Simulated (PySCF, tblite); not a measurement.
**C₇H₁₁B: geometry, infrared bands and NMR shifts**

Wanted: the infrared bands and NMR shifts of C₇H₁₁B (`C#CB/C=C/CCC`), by calculation.

Programs: tblite 0.8.0 and PySCF 2.14.0, with density-fitted response routines of our own. Each step states its level of theory. These are calculated values for one molecule in the gas phase, unless marked as measured. Atoms count from 0, in the outputs and in this text.

### 1 The molecule as given

19 atoms, charge 0, multiplicity 1; geometry from: force field or distance geometry start.

Bonds of the start (Å): C0–C1 1.21, C1–B2 1.54, B2–C3 1.58, C3–C4 1.32, C4–C5 1.49, C5–C6 1.50, C6–C7 1.51, C0–H8 1.06, B2–H9 1.17, C3–H10 1.08, C4–H11 1.08, C5–H12 1.11, C5–H13 1.11, C6–H14 1.11, C6–H15 1.12, C7–H16 1.10, C7–H17 1.12, C7–H18 1.10.

### 2 Optimising the geometry with GFN2-xTB

What the job is given:

```
{"job": {"kind": "relax", "xc": "GFN2-xTB", "basis": "xTB"}, "charge": 0, "multiplicity": 1}
C      4.236100     1.617300    -0.736600
C      3.544600     0.683700    -0.395500
B      2.685800    -0.503000     0.076600
C      1.128400    -0.241700     0.053400
C      0.295000    -1.245100    -0.118700
C     -1.191800    -1.119600    -0.158100
C     -1.534900     0.320200     0.061100
C     -3.016900     0.591400     0.062900
H      4.824200     2.446900    -1.042100
H      3.114300    -1.565500     0.312600
H      0.759900     0.761500     0.211100
H      0.701600    -2.235600    -0.270200
H     -1.604100    -1.396100    -1.155300
H     -1.628400    -1.830000     0.569700
H     -1.051900     0.917300    -0.737300
H     -1.107400     0.670600     1.039000
H     -3.608300    -0.234700     0.472500
H     -3.184300     1.491300     0.703800
H     -3.371800     0.880400    -0.941100
```

Run with:

```sh
OMP_NUM_THREADS=1 python probes_run.py task.json out
```

This one command runs all jobs of the session in turn.

The program printed:

```text
step      E/eV     max force
  0    -590.64736    2.035
  1    -590.76064    1.163
  2    -590.80090    0.560
  3    -590.82913    1.128
  4    -590.85113    1.043
  5    -590.86681    0.275
  6    -590.88066    0.375
  7    -590.89669    0.571
  8    -590.91243    0.468
  9    -590.92704    0.320
 10    -590.93784    0.224
 11    -590.94556    0.247
 12    -590.95191    0.224
 13    -590.95797    0.217
 14    -590.96353    0.198
 15    -590.96888    0.182
 16    -590.97440    0.199
 17    -590.97982    0.207
 18    -590.98421    0.187
 19    -590.98728    0.175
 20    -590.98995    0.167
 21    -590.99354    0.151
 22    -590.99852    0.170
 23    -591.00380    0.177
 24    -591.00792    0.150
 25    -591.01150    0.143
 26    -591.01494    0.142
 27    -591.01799    0.149
 28    -591.02069    0.125
 29    -591.02335    0.121
 30    -591.02613    0.142
 31    -591.02865    0.115
 32    -591.03034    0.090
 33    -591.03138    0.079
 34    -591.03239    0.081
 35    -591.03360    0.118
 36    -591.03480    0.106
 37    -591.03577    0.082
 38    -591.03666    0.071
 39    -591.03773    0.088
 40    -591.03960    0.106
 41    -591.04104    0.113
 42    -591.04246    0.095
 43    -591.04366    0.076
 44    -591.04479    0.080
 45    -591.04567    0.061
 46    -591.04632    0.059
 47    -591.04683    0.059
 48    -591.04730    0.056
 49    -591.04775    0.055
 50    -591.04822    0.051
 51    -591.04868    0.051
 52    -591.04913    0.046
 53    -591.04953    0.056
 54    -591.04990    0.060
 55    -591.05031    0.055
 56    -591.05079    0.057
 57    -591.05126    0.054
 58    -591.05168    0.060
 59    -591.05210    0.054
 60    -591.05261    0.060
 61    -591.05307    0.054
 62    -591.05337    0.042
 63    -591.05356    0.031
 64    -591.05374    0.033
 65    -591.05400    0.050
 66    -591.05432    0.053
 67    -591.05465    0.054
 68    -591.05500    0.052
 69    -591.05545    0.051
 70    -591.05606    0.054
 71    -591.05674    0.072
 72    -591.05742    0.084
 73    -591.05816    0.074
 74    -591.05906    0.080
 75    -591.05992    0.127
 76    -591.06066    0.077
 77    -591.06116    0.074
 78    -591.06167    0.052
 79    -591.06210    0.049
 80    -591.06248    0.033
 81    -591.06265    0.031
 82    -591.06276    0.029
 83    -591.06288    0.025
 84    -591.06301    0.024
 85    -591.06311    0.024
 86    -591.06318    0.025
 87    -591.06328    0.021
 88    -591.06343    0.028
 89    -591.06365    0.037
 90    -591.06389    0.045
 91    -591.06415    0.046
 92    -591.06446    0.040
 93    -591.06479    0.036
 94    -591.06504    0.029
 95    -591.06519    0.030
 96    -591.06528    0.021
 97    -591.06537    0.016
 98    -591.06546    0.018
 99    -591.06553    0.017
100    -591.06559    0.019
101    -591.06564    0.019
102    -591.06572    0.022
103    -591.06582    0.029
104    -591.06593    0.028
105    -591.06606    0.027
106    -591.06620    0.029
107    -591.06639    0.032
108    -591.06661    0.079
109    -591.06682    0.034
110    -591.06699    0.024
111    -591.06714    0.024
112    -591.06728    0.025
113    -591.06749    0.033
114    -591.06772    0.034
115    -591.06797    0.033
116    -591.06821    0.039
117    -591.06845    0.041
118    -591.06864    0.033
119    -591.06880    0.037
120    -591.06893    0.042
121    -591.06904    0.044
122    -591.06919    0.021
123    -591.06928    0.015
124    -591.06933    0.014
125    -591.06936    0.014
126    -591.06939    0.013
127    -591.06942    0.011
128    -591.06944    0.012
129    -591.06945    0.007
```

Relaxation path: (not every step is listed)

| step | energy from step 0 (eV) | largest force (eV/Å) |
| --- | --- | --- |
| 0 | 0.0000 | 2.0354 |
| 1 | -0.1133 | 1.1629 |
| 2 | -0.1535 | 0.5598 |
| 3 | -0.1818 | 1.1279 |
| 4 | -0.2038 | 1.0426 |
| 5 | -0.2194 | 0.2753 |
| 6 | -0.2333 | 0.3750 |
| 7 | -0.2493 | 0.5706 |
| 8 | -0.2651 | 0.4685 |
| 19 | -0.3399 | 0.1753 |
| 30 | -0.3788 | 0.1424 |
| 41 | -0.3937 | 0.1134 |
| 52 | -0.4018 | 0.0464 |
| 63 | -0.4062 | 0.0313 |
| 74 | -0.4117 | 0.0805 |
| 85 | -0.4158 | 0.0241 |
| 96 | -0.4179 | 0.0205 |
| 107 | -0.4190 | 0.0317 |
| 118 | -0.4213 | 0.0333 |
| 124 | -0.4220 | 0.0136 |
| 125 | -0.4220 | 0.0136 |
| 126 | -0.4220 | 0.0134 |
| 127 | -0.4221 | 0.0109 |
| 128 | -0.4221 | 0.0121 |
| 129 | -0.4221 | 0.0071 |

Close pairs (by a distance rule), those that changed most:

| bond | before (Å) | after (Å) | change (Å) |
| --- | --- | --- | --- |
| B2–C3 | 1.579 | 1.541 | -0.038 |
| C1–B2 | 1.539 | 1.505 | -0.034 |
| C6–H15 | 1.123 | 1.092 | -0.031 |
| C7–H17 | 1.117 | 1.088 | -0.030 |
| C5–C6 | 1.496 | 1.526 | +0.029 |
| C3–C4 | 1.316 | 1.338 | +0.022 |
| C5–H12 | 1.114 | 1.096 | -0.018 |
| C6–C7 | 1.507 | 1.524 | +0.017 |

The final coordinates are the input of the step that follows.

### 3 Vibrational analysis with GFN2-xTB

What the job is given:

```
{"job": {"kind": "ir", "xc": "GFN2-xTB", "basis": "xTB"}, "charge": 0, "multiplicity": 1}
C      4.527926     1.540368    -0.345389
C      3.738795     0.628480    -0.333341
B      2.751251    -0.507605    -0.318173
C      1.243514    -0.204574    -0.215620
C      0.308719    -1.161473    -0.181857
C     -1.171768    -0.991716    -0.076989
C     -1.671471     0.446030     0.027972
C     -3.189759     0.494054     0.151239
H      5.218245     2.334494    -0.356517
H      3.142947    -1.611900    -0.382157
H      0.912801     0.826326    -0.163972
H      0.622102    -2.198804    -0.233997
H     -1.628215    -1.471175    -0.950727
H     -1.514415    -1.557863     0.796778
H     -1.363071     1.004184    -0.858286
H     -1.223048     0.923109     0.901749
H     -3.519245    -0.041799     1.039280
H     -3.536086     1.522288     0.225333
H     -3.659024     0.036828    -0.717623
```

The program printed:

```text
mode    cm-1     km/mol
  1      47.9      0.98
  2      70.0      0.10
  3      85.3      0.25
  4     125.2      0.07
  5     172.9      0.24
  6     213.1      0.12
  7     235.1      0.11
  8     280.2      0.90
  9     287.0      0.06
 10     313.0      1.39
 11     432.2      0.49
 12     583.6      1.60
 13     644.3     26.78
 14     656.9     22.16
 15     687.9     10.12
 16     742.3     63.25
 17     795.9     33.59
 18     897.7      0.11
 19     907.4     14.49
 20     917.9      7.26
 21     998.5      5.19
 22    1028.3      8.83
 23    1035.5     38.73
 24    1081.1      0.21
 25    1090.9      1.27
 26    1130.4     53.81
 27    1170.3     72.05
 28    1231.0      0.58
 29    1264.5     36.47
 30    1272.6      0.04
 31    1297.0     10.89
 32    1318.2      1.41
 33    1369.6      3.30
 34    1418.0      0.84
 35    1457.8     26.63
 36    1499.5      0.32
 37    1506.6      2.64
 38    1507.1      1.97
 39    1647.7    285.73
 40    2194.1     56.18
 41    2609.1    140.15
 42    2915.1     25.50
 43    2941.8     34.88
 44    2976.6     41.51
 45    2987.2     21.07
 46    3025.7     29.59
 47    3027.1     60.07
 48    3030.3     47.94
 49    3038.8     36.06
 50    3048.0     80.37
 51    3356.8      3.97
```

The strongest bands and the atoms that carry them (share of the mass-weighted mode):

| cm⁻¹ | km/mol | atoms |
| --- | --- | --- |
| 742 | 63.2 | B2 21 %, H9 21 %, H8 19 % |
| 1130 | 53.8 | C6 18 %, C5 18 %, B2 12 % |
| 1170 | 72.0 | B2 36 %, H10 16 % |
| 1648 | 285.7 | C4 51 %, C3 42 % |
| 2194 | 56.2 | C1 57 %, C0 33 % |
| 2609 | 140.2 | H9 92 % |
| 3027 | 60.1 | H16 53 %, H18 36 % |
| 3048 | 80.4 | H10 87 % |

### 4 NMR shieldings: PBE0/pcSseg-1

Settings changed since step 3:

```diff
@@ -1,2 +1,2 @@
-{"job": {"kind": "ir", "xc": "GFN2-xTB", "basis": "xTB"}, "charge": 0, "multiplicity": 1}
+{"job": {"kind": "nmr", "xc": "PBE0", "basis": "pcSseg-1"}, "charge": 0, "multiplicity": 1}
 C      4.527926     1.540368    -0.345389
```

Method: GIAO PBE0/pcSseg-1 NMR shielding, non-relativistic, gas phase.

The program printed:

```text
coarse grid: 15512 points
cycle   1  E = -297.6035732270  dE =  7.800e-01  |g| = 4.897e-01  |ddm| = 3.836e+00
cycle   2  E = -297.5733665028  dE =  3.021e-02  |g| = 6.004e-01  |ddm| = 1.064e+00
cycle   3  E = -297.6620847353  dE = -8.872e-02  |g| = 1.953e-01  |ddm| = 6.069e-01
cycle   4  E = -297.6715732458  dE = -9.489e-03  |g| = 3.943e-02  |ddm| = 1.532e-01
cycle   5  E = -297.6719169991  dE = -3.438e-04  |g| = 1.680e-02  |ddm| = 4.382e-02
cycle   6  E = -297.6719835294  dE = -6.653e-05  |g| = 5.221e-03  |ddm| = 1.555e-02
cycle   7  E = -297.6719907679  dE = -7.238e-06  |g| = 9.077e-04  |ddm| = 5.095e-03
final grid: 148760 points
cycle   8  E = -297.7212682370  dE = -5.267e-05  |g| = 9.154e-03  |ddm| = 4.043e-02
cycle   9  E = -297.7212618878  dE =  6.349e-06  |g| = 1.043e-02  |ddm| = 1.706e-02
cycle  10  E = -297.7212904986  dE = -2.861e-05  |g| = 1.259e-03  |ddm| = 9.244e-03
cycle  11  E = -297.7212909064  dE = -4.077e-07  |g| = 4.412e-04  |ddm| = 1.498e-03
cycle  12  E = -297.7212909511  dE = -4.472e-08  |g| = 1.484e-04  |ddm| = 4.081e-04
cycle  13  E = -297.7212909549  dE = -3.831e-09  |g| = 8.203e-05  |ddm| = 1.460e-04
cycle  14  E = -297.7212909567  dE = -1.759e-09  |g| = 1.153e-05  |ddm| = 6.308e-05
cycle  15  E = -297.7212909567  dE = -3.172e-11  |g| = 2.762e-06  |ddm| = 1.020e-05
converged SCF energy = -297.7212909567

GIAO shielding tensors (ppm)
atom      isotropic    diamagn.    paramagn.     s11        s22        s33       span
  0 C       58.626     261.416    -202.790      5.010     25.701    145.168    140.159
  1 C       85.067     253.929    -168.862    -21.792    -15.103    292.096    313.888
  2 B       46.386     193.397    -147.011     -6.267     21.515    123.909    130.176
  3 C       43.398     258.477    -215.078    -72.545     26.007    176.733    249.279
  4 C        5.975     256.020    -250.045   -112.191    -12.200    142.315    254.506
  5 C      144.107     252.115    -108.008    128.019    136.709    167.593     39.574
  6 C      164.982     248.933     -83.951    162.029    165.574    167.343      5.314
  7 C      170.511     244.028     -73.517    160.004    164.167    187.361     27.357
  8 H       27.454      33.126      -5.672     24.862     25.527     31.974      7.112
  9 H       25.678      27.745      -2.067     22.779     26.006     28.249      5.470
 10 H       24.810      36.108     -11.299     18.944     23.410     32.075     13.131
 11 H       24.231      32.499      -8.268     21.826     22.823     28.044      6.217
 12 H       29.315      31.814      -2.499     25.179     28.974     33.792      8.613
 13 H       29.347      32.110      -2.763     25.115     29.105     33.821      8.706
 14 H       30.108      33.412      -3.304     25.097     29.942     35.283     10.186
 15 H       30.133      33.662      -3.529     25.115     29.999     35.286     10.170
 16 H       30.727      28.214       2.512     26.680     28.672     36.828     10.147
 17 H       30.305      27.468       2.837     25.490     27.894     37.532     12.042
 18 H       30.716      28.020       2.696     26.671     28.653     36.824     10.153
```

Wall time 44 s (1 thread of Intel Xeon at 2.70GHz, shared host); peak memory 0.85 GiB.

The references, computed at this level on geometries of the same kind, shield at (ppm): ¹H TMS 31.72, ¹³C TMS 186.9, ¹¹B BF3·OEt2 100.1. Their shielding less the atom's gives the shift. The references are single molecules in the gas phase. Atoms listed in one row are averaged.

| atoms | environment | σ (ppm) | δ (ppm) | δ scaled to CDCl3 |
| --- | --- | --- | --- | --- |
| C4 | alkene CH | 6.0 | 181.0 | 174.7 |
| C3 | alkene CH | 43.4 | 143.5 | 138.2 |
| C0 | terminal alkyne carbon | 58.6 | 128.3 | 123.3 |
| C1 | alkyne carbon | 85.1 | 101.9 | 97.5 |
| C5 | allylic sp3 CH2 | 144.1 | 42.8 | 39.9 |
| C6 | sp3 CH2 | 165.0 | 21.9 | 19.5 |
| C7 | methyl carbon | 170.5 | 16.4 | 14.1 |
| H11 | hydrogen on an alkene CH | 24.23 | 7.49 | 7.16 |
| H10 | hydrogen on an alkene CH | 24.81 | 6.91 | 6.62 |
| H9 | hydrogen on a boron bonded to 2 C | 25.68 | 6.04 | – |
| H8 | hydrogen on a terminal alkyne carbon | 27.45 | 4.26 | 4.12 |
| H12, H13 | hydrogen on an allylic sp3 CH2 | 29.33 | 2.39 | 2.35 |
| H14, H15 | hydrogen on an sp3 CH2 | 30.12 | 1.60 | 1.61 |
| H16, H17, H18 | hydrogen on a methyl carbon | 30.58 | 1.13 | 1.17 |
| B2 | boron bonded to 2 C, H | 46.4 | 53.7 | – |

The scaled column applies a straight-line fit of computed shieldings to shifts measured in CDCl3 (root-mean-square error 0.16 ppm for H, 1.9 ppm for C).

The run also stored atomic charges by several schemes (e):

| atoms | Mulliken | IAO | Hirshfeld | ESP fit |
| --- | --- | --- | --- | --- |
| C0 | -0.24 | -0.19 | -0.08 | -0.33 |
| C1 | -0.04 | -0.12 | -0.11 | -0.17 |
| B2 | 0.38 | 0.09 | 0.13 | 0.37 |
| C3 | -0.31 | -0.29 | -0.13 | -0.28 |
| C4 | -0.14 | -0.05 | 0.01 | -0.14 |
| C5 | -0.19 | -0.26 | -0.06 | -0.02 |
| C6 | -0.32 | -0.25 | -0.06 | 0.25 |
| C7 | -0.25 | -0.42 | -0.12 | -0.53 |

Mayer bond orders: C0–C1 2.47, C1–B2 1.06, B2–C3 1.05, C3–C4 1.79, C4–C5 1.07, C5–C6 1.04, C6–C7 1.06.

### 5 Outcome

```
                                                              quantity                                             value
                             strongest single infrared mode (GFN2-xTB)                             1648 cm⁻¹, 286 km/mol
                                          zero-point energy (GFN2-xTB)                                     98.0 kcal/mol
                                ¹³C shifts against TMS (PBE0/pcSseg-1)  181.0, 143.5, 128.3, 101.9, 42.8, 21.9, 16.4 ppm
¹H shifts against TMS (PBE0/pcSseg-1, means over atoms taken as alike)      7.49, 6.91, 6.04, 4.26, 2.39, 1.60, 1.13 ppm
                           ¹¹B shifts against BF3·OEt2 (PBE0/pcSseg-1)                                          53.7 ppm
```

What this shows: The optimisation took 129 steps and gained 0.422 eV; among the close pairs (by a distance rule), B2–C3 changed most, from 1.579 to 1.541 Å. No mode is imaginary among the 51: a minimum at this level. The strongest single mode, at 1648 cm⁻¹, moves mainly C4 and C3. Unscaled tight-binding wavenumbers are off by several per cent, some by more. Its intensities can rank the bands wrongly. At PBE0/pcSseg-1: The widest tensor belongs to C1: span 314 ppm, with a paramagnetic part of -169 ppm.
